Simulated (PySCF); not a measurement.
# A workflow on SiH3BrO (SMILES O[SiH2]Br)

Aim: a geometry optimisation (PBE-D3(op)/aug-cc-pVDZ), then the energy (CCSD(T)/6-31G*), then the vertical excitations (EOM-CCSD/ccECP-cc-pVDZ) of SiH3BrO. The job is set up through a Python script.

Program for the calculation: PySCF 2.14.0.

1 further run of the same task is left out (for a faulty analytic Hessian).

### 1 The structure to begin with

SiH3BrO has 6 atoms, charge 0, and is taken as a singlet. SMILES: `O[SiH2]Br`. The shape comes from a force field and isn't a relaxed structure. This is one conformer, not always the lowest. The run starts from this shape.

Bond lengths: O1–Si2 1.612 Å, Si2–Br3 2.198 Å, O1–H4 0.947 Å, Si2–H5 1.479 Å, Si2–H6 1.474 Å. Angles: O1–Si2–Br3 104.9°, O1–Si2–H5 111.4°, O1–Si2–H6 109.1°, Br3–Si2–H5 109.5°, Br3–Si2–H6 111.0°, Si2–O1–H4 114.4°, H5–Si2–H6 110.8°.

### 2 A geometry optimisation at PBE-D3(op)/aug-cc-pVDZ (density fitting with def2-universal-jkfit) (run 1)

File run.py:

```python
from pyscf import gto, dft
from pyscf.geomopt.geometric_solver import kernel as optimise

mol = gto.M(
    atom='''
O     -1.290100    -0.106500    -0.092700
Si     0.244900     0.205600     0.287200
Br     1.431400    -0.907200    -1.191100
H     -1.401400    -0.625400    -0.877300
H      0.544700     1.649000     0.174200
H      0.512500    -0.279500     1.653600
''',
    basis='aug-cc-pvdz',
    verbose=3,
    spin=0,
    max_memory=1860,
)

mf = dft.RKS(mol, xc='pbe')
mf = mf.density_fit(auxbasis='def2-universal-jkfit')
mf.disp = 'd3op'
converged, mol_eq = optimise(mf, maxsteps=100, convergence_set='GAU_TIGHT')
print('converged:', converged)
print(mol_eq.tostring())

mf.reset(mol_eq)
mol = mol_eq
mf.kernel()
energy = mf.e_tot
print(f'total energy: {energy:.8f} hartree')
```

The run is started by

```bash
$ OMP_NUM_THREADS=1 python run.py
```

Standard output:

```text
convergence_set           GAU_TIGHT
maxiter                   100
----------------------------------------------------------
Custom engine selected.
Bonds will be generated from interatomic distances less than 1.20 times sum of covalent radii
18 internal coordinates being used (instead of 18 Cartesians)
Internal coordinate system (atoms numbered from 1):
Distance 1-2
Distance 1-4
Distance 2-3
Distance 2-5
Distance 2-6
Angle 2-1-4
Angle 1-2-3
Angle 1-2-5
Angle 1-2-6
Angle 3-2-5
Angle 3-2-6
Angle 5-2-6
Dihedral 4-1-2-3
Dihedral 4-1-2-5
Dihedral 4-1-2-6
Translation-X 1-6
Translation-Y 1-6
Translation-Z 1-6
Rotation-A 1-6
Rotation-B 1-6
Rotation-C 1-6
> ===== Optimization Info: ====
> Job type: Energy minimization
> Maximum number of optimization cycles: 100
> Initial / maximum trust radius (Angstrom): 0.100 / 0.300
> Convergence Criteria:
> Will converge when all 5 criteria are reached:
>  |Delta-E| < 1.00e-06
>  RMS-Grad  < 1.00e-05
>  Max-Grad  < 1.50e-05
>  RMS-Disp  < 4.00e-05
>  Max-Disp  < 6.00e-05
> === End Optimization Info ===

Geometry optimization cycle 1
Cartesian coordinates (Angstrom)
 Atom        New coordinates             dX        dY        dZ
   O  -1.290100  -0.106500  -0.092700    0.000000  0.000000  0.000000
  Si   0.244900   0.205600   0.287200    0.000000  0.000000  0.000000
  Br   1.431400  -0.907200  -1.191100    0.000000  0.000000  0.000000
   H  -1.401400  -0.625400  -0.877300    0.000000  0.000000  0.000000
   H   0.544700   1.649000   0.174200    0.000000  0.000000 -0.000000
   H   0.512500  -0.279500   1.653600    0.000000  0.000000  0.000000

WARN: Mole.unit (angstrom) is changed to Bohr

converged SCF energy = -2940.11370967088
--------------- DFRKS_Scanner gradients ---------------
         x                y                z
0 O     0.0511757507    -0.0038024231    -0.0080163806
1 Si    -0.0344620716    -0.0149339220    -0.0181435531
2 Br    -0.0168057641     0.0100437847     0.0128430955
3 H     0.0071303331     0.0132177259     0.0205758953
4 H    -0.0029447788    -0.0082779798     0.0013752046
5 H    -0.0041240678     0.0037531774    -0.0087005180
----------------------------------------------
cycle 1: E = -2940.11370967  dE = -2940.11  norm(grad) = 0.0762927
Step    0 : Gradient = 3.115e-02/5.194e-02 (rms/max) Energy = -2940.1137096709
Hessian Eigenvalues: 2.30000e-02 5.00000e-02 5.00000e-02 ... 2.27973e-01 4.89988e-01 5.83136e-01

Geometry optimization cycle 2
Cartesian coordinates (Angstrom)
 Atom        New coordinates             dX        dY        dZ
   O  -1.356449  -0.105579  -0.091678   -0.066349  0.000921  0.001022
  Si   0.249279   0.199324   0.283689    0.004379 -0.006276 -0.003511
  Br   1.564306  -0.909837  -1.183786    0.132906 -0.002637  0.007314
   H  -1.532292  -0.624603  -0.892083   -0.130892  0.000797 -0.014783
   H   0.566887   1.665473   0.168445    0.022187  0.016473 -0.005755
   H   0.552212  -0.288801   1.673521    0.039712 -0.009301  0.019921
converged SCF energy = -2940.12118308459
--------------- DFRKS_Scanner gradients ---------------
         x                y                z
0 O     0.0111153563     0.0003242560    -0.0006992978
1 Si    -0.0100811895    -0.0031141476    -0.0035202999
2 Br    -0.0014522258     0.0004698419     0.0002495424
3 H    -0.0010592542     0.0003713546     0.0012489019
4 H     0.0008528869     0.0008756631     0.0012970121
5 H     0.0006406940     0.0010605240     0.0013634557
----------------------------------------------
cycle 2: E = -2940.12118308  dE = -0.00747341  norm(grad) = 0.0161136
Step    1 : Displace = 8.407e-02/1.324e-01 (rms/max) Trust = 1.000e-01 (=) Grad = 6.578e-03/1.114e-02 (rms/max) E (change) = -2940.1211830846 (-7.473e-03) Quality = 1.056
Hessian Eigenvalues: 2.29784e-02 4.99993e-02 5.00000e-02 ... 2.21093e-01 4.34745e-01 5.85142e-01

Geometry optimization cycle 3
Cartesian coordinates (Angstrom)
 Atom        New coordinates             dX        dY        dZ
   O  -1.369105  -0.101948  -0.081649   -0.012657  0.003630  0.010029
  Si   0.252972   0.200078   0.285106    0.003693  0.000755  0.001417
  Br   1.583398  -0.909077  -1.176494    0.019092  0.000760  0.007292
   H  -1.538232  -0.616137  -0.888476   -0.005940  0.008467  0.003607
   H   0.560762   1.664578   0.155950   -0.006124 -0.000895 -0.012495
   H   0.553042  -0.300636   1.668043    0.000830 -0.011835 -0.005479
converged SCF energy = -2940.12150027362
--------------- DFRKS_Scanner gradients ---------------
         x                y                z
0 O     0.0043725292     0.0003753615    -0.0004825213
1 Si    -0.0041217898    -0.0008181477    -0.0007182863
2 Br     0.0000498401    -0.0001939948    -0.0004156168
3 H    -0.0009230595    -0.0001793356     0.0003991407
4 H     0.0003198514     0.0002772399     0.0006983165
5 H     0.0003160707     0.0005297053     0.0004617925
----------------------------------------------
cycle 3: E = -2940.12150027  dE = -0.000317189  norm(grad) = 0.00633909
Step    2 : Displace = 1.408e-02/2.080e-02 (rms/max) Trust = 1.414e-01 (+) Grad = 2.588e-03/4.415e-03 (rms/max) E (change) = -2940.1215002736 (-3.172e-04) Quality = 1.372
Hessian Eigenvalues: 2.22312e-02 4.99590e-02 5.00000e-02 ... 2.21835e-01 3.91147e-01 5.85798e-01

Geometry optimization cycle 4
Cartesian coordinates (Angstrom)
 Atom        New coordinates             dX        dY        dZ
   O  -1.377291  -0.101528  -0.071966   -0.008185  0.000421  0.009683
  Si   0.254776   0.200779   0.287817    0.001803  0.000700  0.002712
  Br   1.588405  -0.908331  -1.170583    0.005007  0.000746  0.005911
   H  -1.533693  -0.607561  -0.887241    0.004539  0.008576  0.001235
[... 2 lines left out ...]
converged SCF energy = -2940.12157835227
[... 22 lines left out ...]
converged SCF energy = -2940.12158865379
[... 22 lines left out ...]
converged SCF energy = -2940.12161454615
[... 22 lines left out ...]
converged SCF energy = -2940.12168531002
[... 22 lines left out ...]
converged SCF energy = -2940.12134618683
[... 23 lines left out ...]
converged SCF energy = -2940.12179406625
[... 22 lines left out ...]
converged SCF energy = -2940.12198632303
[... 22 lines left out ...]
converged SCF energy = -2940.12252271365
[... 22 lines left out ...]
converged SCF energy = -2940.12280128399
[... 22 lines left out ...]
converged SCF energy = -2940.12279800488
[... 22 lines left out ...]
converged SCF energy = -2940.12282796026
[... 22 lines left out ...]
converged SCF energy = -2940.12282945567
[... 22 lines left out ...]
converged SCF energy = -2940.1228295876
[... 22 lines left out ...]
converged SCF energy = -2940.12282954196
[... 22 lines left out ...]
converged SCF energy = -2940.12282963379
[... 23 lines left out ...]
converged SCF energy = -2940.12282982757
[... 22 lines left out ...]
converged SCF energy = -2940.12283002402
[... 22 lines left out ...]
converged SCF energy = -2940.12283031467
[... 22 lines left out ...]
converged SCF energy = -2940.12283063769
[... 22 lines left out ...]
converged SCF energy = -2940.12283141549
[... 22 lines left out ...]
converged SCF energy = -2940.12283183269
[... 22 lines left out ...]
converged SCF energy = -2940.1228311858
[... 22 lines left out ...]
converged SCF energy = -2940.12283126298
[... 22 lines left out ...]
converged SCF energy = -2940.12283129583
[... 22 lines left out ...]
converged SCF energy = -2940.12283124807
[... 11 lines left out ...]
Not rejecting step - energy change meets convergence criteria
[... 11 lines left out ...]
converged SCF energy = -2940.1228312335
[... 22 lines left out ...]
converged SCF energy = -2940.1228312591
[... 22 lines left out ...]
converged SCF energy = -2940.12283131306
[... 22 lines left out ...]
converged SCF energy = -2940.12283143107
[... 22 lines left out ...]
converged SCF energy = -2940.12283158821
[... 23 lines left out ...]
converged SCF energy = -2940.12283161625
[... 22 lines left out ...]
converged SCF energy = -2940.1228316322
[... 22 lines left out ...]
converged SCF energy = -2940.12283163561
[... 22 lines left out ...]
converged SCF energy = -2940.12283164592
[... 22 lines left out ...]
converged SCF energy = -2940.12283165781
[... 22 lines left out ...]
converged SCF energy = -2940.12283167511
[... 22 lines left out ...]
converged SCF energy = -2940.12283170922
[... 13 lines left out ...]
Geometry optimization cycle 41
Cartesian coordinates (Angstrom)
 Atom        New coordinates             dX        dY        dZ
   O  -1.346663  -0.381066   0.110546    0.000130 -0.000638 -0.001709
  Si   0.259841   0.105298   0.364316   -0.000489  0.000325  0.000282
  Br   1.687344  -1.046022  -0.965845    0.001991  0.000226  0.003037
   H  -1.681522  -0.234945  -0.791428    0.001394 -0.001571 -0.002328
   H   0.472364   1.555924   0.034267   -0.000714  0.000251 -0.000203
   H   0.551725  -0.239249   1.789860   -0.002312  0.001406  0.000922
converged SCF energy = -2940.12283174584
--------------- DFRKS_Scanner gradients ---------------
         x                y                z
0 O    -0.0000256693     0.0000161022    -0.0000270176
1 Si     0.0000044430     0.0000044805    -0.0000068426
2 Br     0.0000058393    -0.0000306868    -0.0000010028
3 H     0.0000015362     0.0000007018     0.0000005173
4 H     0.0000100744    -0.0000035486    -0.0000006006
5 H     0.0000111822    -0.0000053677    -0.0000090063
----------------------------------------------
cycle 41: E = -2940.12283175  dE = -3.66226e-08  norm(grad) = 5.53543e-05
Step   40 : Displace = 8.812e-05/1.396e-04 (rms/max) Trust = 8.991e-05 (=) Grad = 1.377e-05/2.541e-05 (rms/max) E (change) = -2940.1228317458 (-3.662e-08) Quality = 0.277
Hessian Eigenvalues: 6.24844e-05 1.98603e-02 4.98466e-02 ... 2.60059e-01 3.84651e-01 5.59818e-01

Geometry optimization cycle 42
Cartesian coordinates (Angstrom)
 Atom        New coordinates             dX        dY        dZ
   O  -1.346462  -0.381801   0.108590    0.000201 -0.000735 -0.001956
  Si   0.259308   0.105673   0.364661   -0.000533  0.000376  0.000346
  Br   1.689580  -1.045774  -0.962371    0.002235  0.000248  0.003474
   H  -1.679870  -0.236707  -0.794084    0.001652 -0.001762 -0.002657
   H   0.471504   1.556210   0.033979   -0.000860  0.000286 -0.000288
   H   0.549030  -0.237661   1.790941   -0.002695  0.001588  0.001081
converged SCF energy = -2940.12283178449
--------------- DFRKS_Scanner gradients ---------------
         x                y                z
0 O    -0.0000109351     0.0000209249    -0.0000278270
1 Si    -0.0000028257    -0.0000054029    -0.0000127073
2 Br     0.0000020983    -0.0000295647     0.0000003099
3 H     0.0000027415    -0.0000002722     0.0000027044
4 H     0.0000083422    -0.0000005778     0.0000007833
5 H     0.0000099251    -0.0000039219    -0.0000078665
----------------------------------------------
cycle 42: E = -2940.12283178  dE = -3.86472e-08  norm(grad) = 5.1674e-05
Step   41 : Displace = 8.946e-05/1.450e-04 (rms/max) Trust = 8.991e-05 (=) Grad = 1.022e-05/1.138e-05 (rms/max) E (change) = -2940.1228317845 (-3.865e-08) Quality = 0.251
Hessian Eigenvalues: 6.48320e-05 1.74637e-02 4.96167e-02 ... 2.04047e-01 3.66110e-01 5.53464e-01

Geometry optimization cycle 43
Cartesian coordinates (Angstrom)
 Atom        New coordinates             dX        dY        dZ
   O  -1.346233  -0.382600   0.106475    0.000229 -0.000799 -0.002116
  Si   0.258742   0.106092   0.365062   -0.000565  0.000418  0.000401
  Br   1.691992  -1.045494  -0.958579    0.002412  0.000280  0.003792
   H  -1.678062  -0.238588  -0.796964    0.001808 -0.001881 -0.002880
   H   0.470564   1.556499   0.033597   -0.000939  0.000289 -0.000383
   H   0.546085  -0.235968   1.792126   -0.002945  0.001692  0.001185
converged SCF energy = -2940.12283181697
--------------- DFRKS_Scanner gradients ---------------
         x                y                z
0 O     0.0000061782     0.0000232048    -0.0000199265
1 Si    -0.0000007904    -0.0000090268    -0.0000117097
2 Br    -0.0000049071    -0.0000262343     0.0000028816
3 H    -0.0000009370     0.0000002747    -0.0000063228
4 H     0.0000048856    -0.0000022659    -0.0000014389
5 H     0.0000071873    -0.0000052537    -0.0000085805
----------------------------------------------
cycle 43: E = -2940.12283182  dE = -3.24881e-08  norm(grad) = 4.62432e-05
Step   42 : Displace = 8.859e-05/1.408e-04 (rms/max) Trust = 8.991e-05 (=) Grad = 7.481e-06/1.077e-05 (rms/max) E (change) = -2940.1228318170 (-3.249e-08) Quality = 0.197
Hessian Eigenvalues: 8.15341e-05 1.57422e-02 4.92278e-02 ... 2.06693e-01 3.80190e-01 5.54081e-01

Geometry optimization cycle 44
Cartesian coordinates (Angstrom)
 Atom        New coordinates             dX        dY        dZ
   O  -1.346116  -0.383155   0.105005    0.000117 -0.000555 -0.001470
  Si   0.258330   0.106385   0.365337   -0.000412  0.000294  0.000275
  Br   1.693727  -1.045292  -0.955900    0.001735  0.000203  0.002679
   H  -1.676811  -0.239893  -0.798967    0.001251 -0.001305 -0.002002
   H   0.469935   1.556693   0.033303   -0.000629  0.000193 -0.000294
   H   0.544024  -0.234799   1.792939   -0.002062  0.001170  0.000813
converged SCF energy = -2940.1228318342
--------------- DFRKS_Scanner gradients ---------------
         x                y                z
0 O     0.0000010524     0.0000222189    -0.0000229383
1 Si     0.0000043034    -0.0000051872    -0.0000080396
2 Br    -0.0000043686    -0.0000256745     0.0000025316
3 H     0.0000014028    -0.0000003959    -0.0000034125
4 H     0.0000046704    -0.0000035173    -0.0000034961
5 H     0.0000062611    -0.0000070311    -0.0000099615
----------------------------------------------
cycle 44: E = -2940.12283183  dE = -1.72281e-08  norm(grad) = 4.54283e-05
Step   43 : Displace = 4.488e-05/7.614e-05 (rms/max) Trust = 4.430e-05 (-) Grad = 5.249e-06/7.420e-06 (rms/max) E (change) = -2940.1228318342 (-1.723e-08) Quality = 0.153
Hessian Eigenvalues: 1.32442e-04 1.34717e-02 4.82958e-02 ... 2.06210e-01 3.70119e-01 5.58229e-01

Geometry optimization cycle 45
Cartesian coordinates (Angstrom)
 Atom        New coordinates             dX        dY        dZ
   O  -1.345996  -0.383654   0.103696    0.000119 -0.000499 -0.001309
  Si   0.257973   0.106636   0.365576   -0.000357  0.000250  0.000239
  Br   1.695252  -1.045146  -0.953516    0.001525  0.000146  0.002383
   H  -1.675723  -0.241001  -0.800732    0.001088 -0.001108 -0.001765
   H   0.469384   1.556854   0.033028   -0.000551  0.000161 -0.000275
   H   0.542199  -0.233749   1.793665   -0.001824  0.001050  0.000726
converged SCF energy = -2940.12283184415
--------------- DFRKS_Scanner gradients ---------------
         x                y                z
0 O     0.0000024950     0.0000208945    -0.0000195243
1 Si     0.0000075052    -0.0000040920    -0.0000065318
2 Br    -0.0000049353    -0.0000249732     0.0000025294
3 H    -0.0000003288     0.0000000786    -0.0000078648
4 H     0.0000042816    -0.0000033763    -0.0000052129
5 H     0.0000058634    -0.0000083541    -0.0000087944
----------------------------------------------
cycle 45: E = -2940.12283184  dE = -9.95033e-09  norm(grad) = 4.35264e-05
Step   44 : Displace = 2.187e-05/3.089e-05 (rms/max) Trust = 2.215e-05 (-) Grad = 5.190e-06/8.080e-06 (rms/max) E (change) = -2940.1228318442 (-9.950e-09) Quality = 0.102
Hessian Eigenvalues: 1.32442e-04 1.34717e-02 4.82958e-02 ... 2.06210e-01 3.70119e-01 5.58229e-01
Converged! =D

converged: True
O          -1.34599636       -0.38365397        0.10369552
Si          0.25797255        0.10663552        0.36557580
Br          1.69525230       -1.04514589       -0.95351637
H          -1.67572308       -0.24100076       -0.80073171
H           0.46938419        1.55685413        0.03302790
H           0.54219924       -0.23374873        1.79366492
converged SCF energy = -2940.12283184403
total energy: -2940.12283184 hartree
```

It took 8.5 min on 1 thread of Arm Neoverse V1, shared host; peak memory 1 GiB.

The path in brief:

```csv
step,energy from the first frame kept (eV),largest force (eV/Å)
0,0.0000,2.6708
2,-0.2120,0.2270
4,-0.2144,0.0330
6,-0.2170,0.1937
8,-0.2200,0.3804
10,-0.2398,0.3070
12,-0.2473,0.0905
14,-0.2482,0.0038
16,-0.2482,0.0041
18,-0.2482,0.0043
20,-0.2482,0.0080
22,-0.2482,0.0101
24,-0.2482,0.0031
26,-0.2482,0.0016
28,-0.2482,0.0018
30,-0.2482,0.0020
32,-0.2482,0.0035
34,-0.2482,0.0015
36,-0.2482,0.0017
38,-0.2482,0.0019
40,-0.2482,0.0021
42,-0.2482,0.0016
44,-0.2482,0.0015
```

After the run. Bond lengths: O1–Si2 1.698 Å, Si2–Br3 2.265 Å, O1–H4 0.973 Å, Si2–H5 1.503 Å, Si2–H6 1.495 Å. Angles: O1–Si2–Br3 111.3°, O1–Si2–H5 112.2°, O1–Si2–H6 105.1°, Br3–Si2–H5 105.8°, Br3–Si2–H6 108.6°, Si2–O1–H4 114.9°, H5–Si2–H6 113.8°.

(Part 1 of 2 ends here.)
